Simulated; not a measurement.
# Ti: structure types compared

2 trial structures of Ti are relaxed, then compared.

Method: DFT PBE, scalar-relativistic, plane waves, PAW.

7 further runs of the same task are left out: 7 set aside as unsound or not needed.

## 1. The system as given

It takes space group R-3m (No. 166, trigonal). The conventional cell has a = 3.626 Å, b = 3.626 Å, c = 9.470 Å, α = 90.00°, β = 90.00°, γ = 120.00°. Around Ti (site symmetry 3m) lie 3 Ti at 2.45 Å.

As a file:

```
CELL_PARAMETERS angstrom
1.81322 1.04686 3.15665
-1.81322 1.04686 3.15665
0.00000 -2.09373 3.15665
ATOMIC_POSITIONS crystal
Ti 0.23364 0.23364 0.23364
Ti 0.76636 0.76636 0.76636
```

This is candidate A: Sb type (R-3m, No. 166).

## 2. Quick check of gap, pressure and forces (candidate A)

File input.yaml:

```yaml
crystal:
  lattice:
    - [1.8132214101, 1.0468638692, 3.1566539158]
    - [-1.8132214101, 1.0468638692, 3.1566539158]
    - [0.0, -2.0937277384, 3.1566539158]
  atoms:
    - { symbol: Ti, position: [0.23364, 0.23364, 0.23364] }
    - { symbol: Ti, position: [0.76636, 0.76636, 0.76636] }
basis:
  ecutwfc: 420
kpoints:
  mp_grid: { grid: [6, 6, 6] }
hamiltonian:
  xc: pbe
scf:
  occupations: { method: gaussian, width: 0.1 }
  lower_state_search: "off"
output:
  forces: true
  stress: true
  eigenvalues: true
```

Output, shortened:

```text
Warning: RAYON_NUM_THREADS=1 ignored (pool sized by the plan → 1); use --threads N
[...]
Pseudopotentials: kind: paw
Pseudopotential: Ti, paw, valence charge 12, recommended cutoff 420 eV (normal), Ti.paw
Functional definition: PBE
[...]
Crystal: 2 atoms, lattice volume = 35.952 Å³
Basis set: ecut = 420 eV, 683 PW (Γ), exchange–correlation on 54×54×54 points (8 copies of the dense FFT grid, shifted against one another)
Bands: 16, of which v1, the nominal top of the filled ones, is band 12 counted from 1 (11 counted from 0)
Symmetry: 12 space group operations
Space group: R-3m (ITA 166), of the structure as read, at distance tolerance 3.3e-5 Å
k-points: 32 of 216
[...]
SCF converged after 6 iterations
Free energy (F): -4997.308265 eV
[...]
E sigma→0 (E₀):  -4997.299486 eV
Entropy (-TS):   -0.017558 eV (-8.779 meV/atom)
Fermi energy:    12.629600 eV
[...]
--- Forces (eV/Å), atoms counted from 1 ---
  atom   1  Ti    -0.00000000    -0.00000000     2.35386993
  atom   2  Ti     0.00000000     0.00000000    -2.35386993
[...]
--- Stress (GPa, compression-positive) ---
        2.690626       0.000000       0.000000
        0.000000       2.690626       0.000000
        0.000000       0.000000       0.358907
  P = ⅓ Tr σ = 1.9134 GPa (19.134 kbar)
--- Band table (eV; the first three rows and the last of 32) ---
  k-point 0: bands = ["-43.9328", "-43.4480", "-20.3936", "-20.3936", "-20.3163", "-19.6663", "-19.6114", "-19.6114", "6.9666", "11.3239", "11.3935", "11.3935", "11.4649", "11.4649", "15.9720", "16.6616"]
[...]
```

Wall time 0.57 s (1 thread of an x86-64 CPU, shared host); peak memory 0.36 GiB.

From the probe: pressure 1.9 GPa, largest force 2.35 eV/Å, gap on this mesh none (metal). With stress or forces this large, a rough relaxation on a coarse mesh goes ahead of the careful one.

## 3. Coarse relaxation (candidate A)

input.yaml, as its differences from that of step 2:

```diff
@@ -21 +21,6 @@
   eigenvalues: true
+relax:
+  adjacent_minimum: "off"
+  f_tol: 0.04
+  max_steps: 70
+  cell: { stress_tol: 0.4 }
```

Output:

```text
Warning: RAYON_NUM_THREADS=1 ignored (pool sized by the plan → 1); use --threads N
Engine: dft, x86_64-unknown-linux-gnu
Pseudopotentials: kind: paw
Pseudopotential: Ti, paw, valence charge 12, recommended cutoff 420 eV (normal), Ti.paw
Functional definition: PBE
  parameter kappa = 0.804
  parameter beta = 0.06672455060314922
  exchange = pbe_x(kappa = kappa, mu = beta*pi^2/3)
  correlation = pbe_c(beta = beta)
Crystal: 2 atoms, lattice volume = 35.952 Å³
Basis set: ecut = 420 eV, 683 PW (Γ), exchange–correlation on 54×54×54 points (8 copies of the dense FFT grid, shifted against one another)
Bands: 16, of which v1, the nominal top of the filled ones, is band 12 counted from 1 (11 counted from 0)
Symmetry: 12 space group operations
Space group: R-3m (ITA 166), of the structure as read, at distance tolerance 3.3e-5 Å
k-points: 32 of 216
Non-local potential: Ti, projectors of the file, l = 0: 3, l = 1: 2, l = 2: 3, l = 3: 1
PAW form: soft (Blöchl's): semilocal exchange-correlation on the pseudo side does not see the compensation charge
PAW one-centre angular grid: Ti, 590 points (default); XC on 64 Gauss nodes
Initial density: superposition of atomic densities (neutral atoms: chi_scale 0, normalization atom), corrected by the library's trained network
Initial wavefunctions: pseudopotential atomic-orbital guess
Functional: x = pbe(κ = 0.804, μ = 0.2195149727645171), c = pbe(β = 0.06672455060314922)
SCF iter   1: F=—  HF=-4997.314701 eV  |F-HF|=—  |Δ(HF+E_count)|=         —  Δρ=6.87e-3  dr2=2.31e-2  ethr=1.77e-3  ⟨swp⟩=4.0  Hψ=2151  notcnv=0
preconditioner: auto → Kerker (q_TF=auto, 2.551 Å⁻¹)  [metal: Δε(μ)=0.033 eV  Ē_g=2.785 eV  σ=0.100 eV  W_gap=0.18  n_scr=14 (ndim 8)  ℏωp=17.5 eV  f_vac=0.000  D(μ)=3.48/eV (n_scr^D=52)]
SCF iter   2: F=—  HF=-4997.310830 eV  |F-HF|=—  |Δ(HF+E_count)|=   3.87e-3  Δρ=4.18e-3  dr2=9.56e-3  ethr=9.65e-5  ⟨swp⟩=1.0  Hψ=768  notcnv=0
SCF iter   3: F=—  HF=-4997.308284 eV  |F-HF|=—  |Δ(HF+E_count)|=   2.55e-3  Δρ=5.74e-4  dr2=1.50e-4  ethr=3.98e-5  ⟨swp⟩=2.0  Hψ=642  notcnv=0
SCF iter   4: F=—  HF=-4997.308262 eV  |F-HF|=—  |Δ(HF+E_count)|=   2.22e-5  Δρ=1.86e-4  dr2=8.06e-6  ethr=6.27e-7  ⟨swp⟩=2.5  Hψ=785  notcnv=0
SCF iter   5: F=—  HF=-4997.308265 eV  |F-HF|=—  |Δ(HF+E_count)|=   3.26e-6  Δρ=4.02e-5  dr2=4.81e-7  ethr=3.36e-8  ⟨swp⟩=2.4  Hψ=742  notcnv=0
SCF iter   6: F=-4997.308265 eV  HF=-4997.308265 eV  |F-HF|=1.42e-8  |Δ(HF+E_count)|=   1.71e-8  Δρ=1.04e-5  dr2=4.75e-8  ethr=4.17e-10  ⟨swp⟩=5.0  Hψ=2209  notcnv=0
SCF 1 converged in 6 iterations: F = -4997.308265 eV  dr2 = 4.75e-8
relax step   1: F+E_penalty+E_count = -4997.30826517 eV  Δ(F+E_penalty+E_count) = +0.000e0 eV  max|allowed force component| = 2.354e0 eV/Å  Δτ_max = 0.0000 Å  P = +1.913 GPa  Ω = 35.952 Å³  (6 SCF iters, dr2 threshold 1.00e-7 eV, accepted)
Crystal: 2 atoms, lattice volume = 32.780 Å³
Basis set: ecut = 420 eV, 623 PW (Γ), exchange–correlation on 54×54×54 points (8 copies of the dense FFT grid, shifted against one another)
Initial density: handed on by an earlier stage of this run
Initial wavefunctions: those handed on with the density
iter 1 solved again at ethr=1.26e-4 eV; its pass at ethr=3.10e-3 eV (dr2=3.04e-2 eV) is discarded
SCF iter   1: F=—  HF=-4997.548016 eV  |F-HF|=—  |Δ(HF+E_count)|=         —  Δρ=1.74e-2  dr2=3.04e-2  ethr=1.26e-4  ⟨swp⟩=1.0  Hψ=3718  notcnv=0
preconditioner: auto → Kerker (q_TF=auto, 2.590 Å⁻¹)  [metal: Δε(μ)=0.047 eV  Ē_g=3.128 eV  σ=0.100 eV  W_gap=0.25  n_scr=14 (ndim 8)  ℏωp=18.3 eV  f_vac=0.000  D(μ)=4.84/eV (n_scr^D=64)]
SCF iter   2: F=—  HF=-4997.551862 eV  |F-HF|=—  |Δ(HF+E_count)|=   3.85e-3  Δρ=9.67e-3  dr2=9.80e-3  ethr=1.26e-4  ⟨swp⟩=1.0  Hψ=512  notcnv=0
SCF iter   3: F=—  HF=-4997.554558 eV  |F-HF|=—  |Δ(HF+E_count)|=   2.70e-3  Δρ=9.22e-4  dr2=1.75e-4  ethr=4.08e-5  ⟨swp⟩=2.1  Hψ=660  notcnv=0
SCF iter   4: F=—  HF=-4997.554601 eV  |F-HF|=—  |Δ(HF+E_count)|=   4.28e-5  Δρ=2.33e-4  dr2=1.33e-5  ethr=7.30e-7  ⟨swp⟩=2.7  Hψ=825  notcnv=0
SCF iter   5: F=—  HF=-4997.554602 eV  |F-HF|=—  |Δ(HF+E_count)|=   1.39e-6  Δρ=4.82e-5  dr2=9.79e-7  ethr=5.56e-8  ⟨swp⟩=2.0  Hψ=651  notcnv=0
SCF iter   6: F=-4997.554602 eV  HF=-4997.554602 eV  |F-HF|=4.10e-8  |Δ(HF+E_count)|=   2.91e-7  Δρ=1.28e-5  dr2=8.32e-8  ethr=8.33e-10  ⟨swp⟩=5.3  Hψ=2325  notcnv=0
SCF 2 converged in 6 iterations: F = -4997.554602 eV  dr2 = 8.32e-8
relax step   2: F+E_penalty+E_count = -4997.55460188 eV  Δ(F+E_penalty+E_count) = -2.463e-1 eV  max|allowed force component| = 1.217e-1 eV/Å  Δτ_max = 0.1611 Å  P = +11.616 GPa  Ω = 32.780 Å³  energy of the carried Pulay correction = +3.808e-4 eV  (6 SCF iters, dr2 threshold 2.00e-7 eV, accepted)
Crystal: 2 atoms, lattice volume = 35.935 Å³
Basis set: ecut = 420 eV, 695 PW (Γ), exchange–correlation on 54×54×54 points (8 copies of the dense FFT grid, shifted against one another)
iter 1 solved again at ethr=3.78e-6 eV; its pass at ethr=3.10e-3 eV (dr2=9.06e-4 eV) is discarded
SCF iter   1: F=—  HF=-4997.719885 eV  |F-HF|=—  |Δ(HF+E_count)|=         —  Δρ=2.53e-3  dr2=8.29e-4  ethr=3.78e-6  ⟨swp⟩=2.2  Hψ=3711  notcnv=0
preconditioner: auto → Kerker (q_TF=auto, 2.551 Å⁻¹)  [metal: Δε(μ)=0.029 eV  Ē_g=2.864 eV  σ=0.100 eV  W_gap=0.16  n_scr=14 (ndim 8)  ℏωp=17.5 eV  f_vac=0.000  D(μ)=4.12/eV (n_scr^D=58)]
SCF iter   2: F=—  HF=-4997.720880 eV  |F-HF|=—  |Δ(HF+E_count)|=   9.94e-4  Δρ=1.49e-3  dr2=3.50e-4  ethr=3.45e-6  ⟨swp⟩=1.6  Hψ=576  notcnv=0
SCF iter   3: F=—  HF=-4997.721254 eV  |F-HF|=—  |Δ(HF+E_count)|=   3.74e-4  Δρ=2.08e-4  dr2=1.12e-5  ethr=1.46e-6  ⟨swp⟩=2.2  Hψ=699  notcnv=0
SCF iter   4: F=—  HF=-4997.721253 eV  |F-HF|=—  |Δ(HF+E_count)|=   6.86e-7  Δρ=5.94e-5  dr2=1.01e-6  ethr=4.68e-8  ⟨swp⟩=2.0  Hψ=645  notcnv=0
iter 5 did not close the SCF: its close was put off for the readings that it lacked (scf_convergence_deferred on its scf_iter line)
SCF iter   5: F=-4997.721253 eV  HF=-4997.721253 eV  |F-HF|=2.86e-8  |Δ(HF+E_count)|=   1.35e-7  Δρ=1.69e-5  dr2=6.75e-8  ethr=4.22e-9  ⟨swp⟩=2.8  Hψ=918  notcnv=0
SCF iter   6: F=-4997.721253 eV  HF=-4997.721253 eV  |F-HF|=4.51e-10  |Δ(HF+E_count)|=   4.90e-9  Δρ=2.86e-6  dr2=2.24e-9  ethr=2.81e-10  ⟨swp⟩=2.0  Hψ=1650  notcnv=0
SCF 3 converged in 6 iterations: F = -4997.721253 eV  dr2 = 2.24e-9
relax step   3: F+E_penalty+E_count = -4997.72125344 eV  Δ(F+E_penalty+E_count) = -1.667e-1 eV  max|allowed force component| = 9.642e-2 eV/Å  Δτ_max = 0.0018 Å  P = +2.137 GPa  Ω = 35.935 Å³  energy of the carried Pulay correction = +1.915e-6 eV  (6 SCF iters, dr2 threshold 2.00e-7 eV, accepted)
[... from here on, the SCF cycles and remarks between the steps are left out ...]
relax step   4: F+E_penalty+E_count = -4997.83124082 eV  Δ(F+E_penalty+E_count) = -1.100e-1 eV  max|allowed force component| = 2.334e-1 eV/Å  Δτ_max = 0.0054 Å  P = -0.415 GPa  Ω = 36.631 Å³  energy of the carried Pulay correction = -7.726e-5 eV  (6 SCF iters, dr2 threshold 2.00e-7 eV, accepted)
relax step   5: F+E_penalty+E_count = -4997.99775199 eV  Δ(F+E_penalty+E_count) = -1.665e-1 eV  max|allowed force component| = 1.046e-1 eV/Å  Δτ_max = 0.0058 Å  P = -1.632 GPa  Ω = 36.714 Å³  energy of the carried Pulay correction = -8.654e-5 eV  (6 SCF iters, dr2 threshold 2.00e-7 eV, accepted)
relax step   6: F+E_penalty+E_count = -4998.20859961 eV  Δ(F+E_penalty+E_count) = -2.108e-1 eV  max|allowed force component| = 1.464e-1 eV/Å  Δτ_max = 0.0014 Å  P = -2.050 GPa  Ω = 36.289 Å³  energy of the carried Pulay correction = -3.853e-5 eV  (6 SCF iters, dr2 threshold 2.00e-7 eV, accepted)
relax step   7: F+E_penalty+E_count = -4998.42747315 eV  Δ(F+E_penalty+E_count) = -2.189e-1 eV  max|allowed force component| = 1.255e-1 eV/Å  Δτ_max = 0.0003 Å  P = -1.381 GPa  Ω = 35.485 Å³  energy of the carried Pulay correction = +5.391e-5 eV  (6 SCF iters, dr2 threshold 2.00e-7 eV, accepted)
relax step   8: F+E_penalty+E_count = -4998.62025247 eV  Δ(F+E_penalty+E_count) = -1.928e-1 eV  max|allowed force component| = 2.912e-2 eV/Å  Δτ_max = 0.0072 Å  P = +0.296 GPa  Ω = 34.219 Å³  energy of the carried Pulay correction = +2.038e-4 eV  (6 SCF iters, dr2 threshold 2.00e-7 eV, accepted)
relax step   9: F+E_penalty+E_count = -4998.72467418 eV  Δ(F+E_penalty+E_count) = -1.044e-1 eV  max|allowed force component| = 3.467e-2 eV/Å  Δτ_max = 0.0063 Å  P = +0.133 GPa  Ω = 33.356 Å³  energy of the carried Pulay correction = +3.091e-4 eV  (6 SCF iters, dr2 threshold 2.00e-7 eV, accepted)
relax step  10: F+E_penalty+E_count = -4998.71813054 eV  Δ(F+E_penalty+E_count) = +6.544e-3 eV  max|allowed force component| = 2.260e-1 eV/Å  Δτ_max = 0.0113 Å  P = +0.342 GPa  Ω = 32.260 Å³  energy of the carried Pulay correction = +4.467e-4 eV  (6 SCF iters, dr2 threshold 2.00e-7 eV, rejected (line search))
relax step  11: F+E_penalty+E_count = -4998.74251837 eV  Δ(F+E_penalty+E_count) = -1.784e-2 eV  max|allowed force component| = 4.710e-2 eV/Å  Δτ_max = 0.0004 Å  P = -0.395 GPa  Ω = 32.984 Å³  energy of the carried Pulay correction = +3.553e-4 eV  (7 SCF iters, accepted)
relax step  12: F+E_penalty+E_count = -4998.74322457 eV  Δ(F+E_penalty+E_count) = -7.062e-4 eV  max|allowed force component| = 1.787e-3 eV/Å  Δτ_max = 0.0043 Å  P = -0.169 GPa  Ω = 32.861 Å³  energy of the carried Pulay correction = +3.706e-4 eV  (6 SCF iters, dr2 threshold 2.00e-7 eV, accepted)
relax step  13: F+E_penalty+E_count = -4998.95545978 eV  Δ(F+E_penalty+E_count) = -2.122e-1 eV  max|allowed force component| = 1.995e-3 eV/Å  Δτ_max = 0.0000 Å  P = +6.797 GPa  Ω = 32.861 Å³  stress off target by 1.92e1 GPa  SCF on the basis re-selected at this cell (its energy is not comparable with the rows above)  (6 SCF iters)
relax step  14: F+E_penalty+E_count = -4999.05371741 eV  Δ(F+E_penalty+E_count) = -9.826e-2 eV  max|allowed force component| = 2.683e-3 eV/Å  Δτ_max = 0.0004 Å  P = +5.501 GPa  Ω = 33.202 Å³  energy of the carried Pulay correction = -3.802e-5 eV  (6 SCF iters, dr2 threshold 2.00e-7 eV, accepted)
relax step  15: F+E_penalty+E_count = -4999.15077597 eV  Δ(F+E_penalty+E_count) = -9.706e-2 eV  max|allowed force component| = 7.483e-4 eV/Å  Δτ_max = 0.0003 Å  P = +2.938 GPa  Ω = 33.923 Å³  energy of the carried Pulay correction = -1.171e-4 eV  (6 SCF iters, dr2 threshold 2.00e-7 eV, accepted)
relax step  16: F+E_penalty+E_count = -4999.20265811 eV  Δ(F+E_penalty+E_count) = -5.188e-2 eV  max|allowed force component| = 2.455e-5 eV/Å  Δτ_max = 0.0001 Å  P = +1.697 GPa  Ω = 34.281 Å³  energy of the carried Pulay correction = -1.559e-4 eV  (6 SCF iters, dr2 threshold 2.00e-7 eV, accepted)
relax step  17: F+E_penalty+E_count = -4999.21334041 eV  Δ(F+E_penalty+E_count) = -1.068e-2 eV  max|allowed force component| = 2.269e-3 eV/Å  Δτ_max = 0.0003 Å  P = -0.398 GPa  Ω = 34.878 Å³  energy of the carried Pulay correction = -2.195e-4 eV  (6 SCF iters, dr2 threshold 2.00e-7 eV, accepted)
relax step  18: F+E_penalty+E_count = -4999.21351214 eV  Δ(F+E_penalty+E_count) = -1.717e-4 eV  max|allowed force component| = 2.115e-4 eV/Å  Δτ_max = 0.0003 Å  P = -0.013 GPa  Ω = 34.761 Å³  energy of the carried Pulay correction = -2.071e-4 eV  (6 SCF iters, dr2 threshold 2.00e-7 eV, accepted)
relax step  19: F+E_penalty+E_count = -4999.21815787 eV  Δ(F+E_penalty+E_count) = -4.646e-3 eV  max|allowed force component| = 1.922e-4 eV/Å  Δτ_max = 0.0000 Å  P = +0.303 GPa  Ω = 34.761 Å³  stress off target by 7.98e-1 GPa  SCF on the basis re-selected at this cell (its energy is not comparable with the rows above)  (6 SCF iters)
relax step  20: F+E_penalty+E_count = -4999.21853706 eV  Δ(F+E_penalty+E_count) = -3.792e-4 eV  max|allowed force component| = 5.515e-5 eV/Å  Δτ_max = 0.0000 Å  P = +0.016 GPa  Ω = 34.852 Å³  energy of the carried Pulay correction = -8.687e-6 eV  (6 SCF iters, dr2 threshold 2.00e-7 eV, accepted)
iter 1 solved again at ethr=5.09e-10 eV; its pass at ethr=3.10e-3 eV (dr2=1.22e-7 eV) is discarded
SCF iter   1: F=—  HF=-4999.218550 eV  |F-HF|=—  |Δ(HF+E_count)|=         —  Δρ=4.11e-6  dr2=7.82e-10  ethr=5.09e-10  ⟨swp⟩=3.0  Hψ=3579  notcnv=0
preconditioner: auto → none  [metal: Δε(μ)=0.034 eV  Ē_g=2.816 eV  σ=0.100 eV  W_gap=0.18  n_scr=8 (ndim 8)  ℏωp=17.8 eV  f_vac=0.000  D(μ)=4.84/eV (n_scr^D=66)]
iter 2 did not close the SCF: its close was put off for the readings that it lacked (scf_convergence_deferred on its scf_iter line)
SCF iter   2: F=-4999.218547 eV  HF=-4999.218547 eV  |F-HF|=4.94e-10  |Δ(HF+E_count)|=   2.94e-6  Δρ=1.99e-6  dr2=1.72e-10  ethr=3.26e-12  ⟨swp⟩=2.0  Hψ=899  notcnv=0
iter 3 did not close the SCF: its close was put off for the readings that it lacked (scf_convergence_deferred on its scf_iter line)
SCF iter   3: F=-4999.218547 eV  HF=-4999.218547 eV  |F-HF|=2.73e-12  |Δ(HF+E_count)|=  5.18e-10  Δρ=2.73e-7  dr2=1.29e-11  ethr=1.00e-12  ⟨swp⟩=2.1  Hψ=790  notcnv=0
iter 4 did not close the SCF: its close was put off for the readings that it lacked (scf_convergence_deferred on its scf_iter line)
SCF iter   4: F=-4999.218547 eV  HF=-4999.218547 eV  |F-HF|=5.46e-12  |Δ(HF+E_count)|=  8.19e-12  Δρ=9.19e-8  dr2=5.36e-12  ethr=1.00e-12  ⟨swp⟩=1.0  Hψ=512  notcnv=0
iter 5 did not close the SCF: its close was put off for the readings that it lacked (scf_convergence_deferred on its scf_iter line)
SCF iter   5: F=-4999.218547 eV  HF=-4999.218547 eV  |F-HF|=0.00e0  |Δ(HF+E_count)|=  9.09e-13  Δρ=4.94e-8  dr2=8.00e-13  ethr=1.00e-12  ⟨swp⟩=1.0  Hψ=512  notcnv=0
SCF iter   6: F=-4999.218547 eV  HF=-4999.218547 eV  |F-HF|=1.82e-12  |Δ(HF+E_count)|=    0.00e0  Δρ=1.58e-8  dr2=7.13e-14  ethr=1.00e-12  ⟨swp⟩=1.0  Hψ=1152  notcnv=0
SCF 21 converged in 6 iterations: F = -4999.218547 eV  dr2 = 7.13e-14
relax step  21: F+E_penalty+E_count = -4999.21854682 eV  Δ(F+E_penalty+E_count) = -9.763e-6 eV  max|allowed force component| = 5.801e-5 eV/Å  Δτ_max = 0.0000 Å  P = +0.015 GPa  Ω = 34.852 Å³  stress off target by 1.12e-1 GPa  SCF on the basis re-selected at this cell (its energy is not comparable with the rows above)  (6 SCF iters)
basis re-selected at this cell: Δ(F+E_penalty+E_count) = -9.763e-6 eV, ΔP = -0.001 GPa vs the last step (what re-selecting the basis moved, of the pressure what is left beyond the Pulay correction that the steps carried, after the strain that the cell walked since its last selection, with what the two solves' SCF thresholds leave and, on support functions, any second-order correction that the steps lacked; it is no measure of the basis error at this ecutwfc). This SCF's stress stands 1.12e-1 GPa from its target on what of the cell is left free (relax.cell.stress_tol is 4.00e-1 GPa) and its largest allowed force component is 5.80e-5 eV/Å (relax.f_tol is 4.00e-2 eV/Å): within both
SCF converged after 6 iterations
Free energy (F): -4999.218547 eV
Harris-Foulkes:  -4999.218547 eV  (|F-HF|=1.82e-12)
Internal energy: -4999.194322 eV  (E = F + TS)
E sigma→0 (E₀):  -4999.206434 eV
Entropy (-TS):   -0.024225 eV (-12.112 meV/atom)
Fermi energy:    13.194666 eV
--- Per-component energies (eV) ---
  E_band       = -315.795057
  E_kinetic    = 544.770287
  E_local      = -1628.961330  (includes V_loc(G=0)·N_el)
  E_nonlocal   = 16.202695
  E_hartree    = 668.851581
  E_xc         = -194.834543
  E_vxc        = -243.741318  (∫ρ·V_xc dr)
  E_paw        = -2095.175573  (= ΣΔE_a)
  E_vpaw       = -341.768775  (= ΣTr[D̂ρ^β])
  E_aug_tail   = 0.000210  (compensation charges beyond the density's cutoff)
  E_ewald      = -2310.047650
  E_smearing   = -0.024225  (= −TS)
  E_closure    = 0.000000  (closes the sum)
  Σ components = -4999.218547   (vs F -4999.218547, Δ=0.00e0)
--- Forces (eV/Å), atoms counted from 1 ---
  atom   1  Ti     0.00000000     0.00000000     0.00005801
  atom   2  Ti     0.00000000    -0.00000000    -0.00005801
  max |Σ_I F_I| component: 6.78e-21 eV/Å
--- Stress (GPa, compression-positive) ---
       -0.034014      -0.000000       0.000000
       -0.000000      -0.034014       0.000000
        0.000000       0.000000       0.111718
  P = ⅓ Tr σ = 0.0146 GPa (0.146 kbar)
--- Band table (eV; the first three rows and the last of 32) ---
  k-point 0: bands = ["-43.4701", "-43.3484", "-20.0205", "-19.4284", "-19.4284", "-19.3570", "-19.3429", "-19.3429", "7.1468", "10.6363", "13.8251", "13.9738", "13.9738", "14.0776", "14.0827", "14.0827"]
  k-point 1: bands = ["-43.4420", "-43.3367", "-19.9576", "-19.5486", "-19.4803", "-19.4522", "-19.3839", "-19.3781", "7.9378", "11.2573", "12.8282", "13.5816", "13.6916", "14.3611", "14.3796", "14.4723"]
  k-point 2: bands = ["-43.3797", "-43.3188", "-19.7998", "-19.7824", "-19.7495", "-19.4951", "-19.4693", "-19.4522", "9.8477", "12.0353", "12.0565", "12.7305", "13.3506", "13.9842", "14.8204", "15.3705"]
  k-point 31: bands = ["-43.4096", "-43.4096", "-19.6950", "-19.6949", "-19.3859", "-19.3859", "-19.3859", "-19.3859", "8.9266", "8.9267", "13.2813", "13.2815", "14.3435", "14.3435", "14.3435", "14.3435"]
--- Relaxed structure (18 steps of the walk, 17 accepted, 3 SCFs on fresh bases) ---
  F+E_penalty+E_count = -4999.21854682 eV   max|allowed force component| = 5.801e-5 eV/Å   (the final SCF, on the basis selected at the relaxed cell)
  cell:  # Å, volume = 34.8521 Å³
    - [1.4551668824473165, 0.8401409912967868, 4.751302167179025]
    - [-1.4551668824473165, 0.8401409912967868, 4.751302167179025]
    - [3.2642278465130326e-34, -1.6802819825935735, 4.751302167179025]
  atoms:
    - { symbol: Ti, position: [0.24999890725510432, 0.24999890725510432, 0.24999890725510432] }
    - { symbol: Ti, position: [0.7500010927448955, 0.7500010927448955, 0.7500010927448955] }
```

Wall time 14 s (1 thread of an x86-64 CPU, shared host); peak memory 0.41 GiB.

Relaxation path:

| step | E - E(step 1) (eV/cell) | largest force component (eV/Å) | pressure (GPa) | volume (Å³) |
| --- | --- | --- | --- | --- |
| 1 | 0.0000 | 2.3539 | 1.91 | 35.95 |
| 2 | -0.2463 | 0.1217 | 11.62 | 32.78 |
| 3 | -0.4130 | 0.0964 | 2.14 | 35.94 |
| 4 | -0.5230 | 0.2334 | -0.42 | 36.63 |
| 5 | -0.6895 | 0.1046 | -1.63 | 36.71 |
| 6 | -0.9003 | 0.1464 | -2.05 | 36.29 |
| 7 | -1.1192 | 0.1255 | -1.38 | 35.48 |
| 8 | -1.3120 | 0.0291 | 0.30 | 34.22 |
| 9 | -1.4164 | 0.0347 | 0.13 | 33.36 |
| 10 | -1.4099 | 0.2260 | 0.34 | 32.26 |
| 11 | -1.4343 | 0.0471 | -0.39 | 32.98 |
| 12 | -1.4350 | 0.0018 | -0.17 | 32.86 |
| 13 | -1.6472 | 0.0020 | 6.80 | 32.86 |
| 14 | -1.7455 | 0.0027 | 5.50 | 33.20 |
| 15 | -1.8425 | 0.0007 | 2.94 | 33.92 |
| 16 | -1.8944 | 0.0000 | 1.70 | 34.28 |
| 17 | -1.9051 | 0.0023 | -0.40 | 34.88 |
| 18 | -1.9052 | 0.0002 | -0.01 | 34.76 |
| 19 | -1.9099 | 0.0002 | 0.30 | 34.76 |
| 20 | -1.9103 | 0.0001 | 0.02 | 34.85 |
| 21 | -1.9103 | 0.0001 | 0.01 | 34.85 |

Step 1 is the start. Steps 13, 19, 21 each repeat the geometry before them on a plane-wave basis chosen anew, so the energy can jump there without any move. The walk judges its steps with a correction for the finite basis (Pulay term) that this column leaves out, so accepted steps can climb here and lower ones be refused.

Lengths and angles in the start's conventional setting:

|  | before | after | change |
| --- | --- | --- | --- |
| a (Å) | 3.626 | 2.910 | -19.7 % |
| b (Å) | 3.626 | 2.910 | -19.7 % |
| c (Å) | 9.470 | 14.254 | +50.5 % |
| volume (Å³/atom) | 17.98 | 17.43 | -3.1 % |
| shortest distance (Å) | 2.448 | 2.910 | +18.9 % |
| space group (0.01 Å) | R-3m | Fm-3m | changed |

(Part 1 of 3 ends here.)
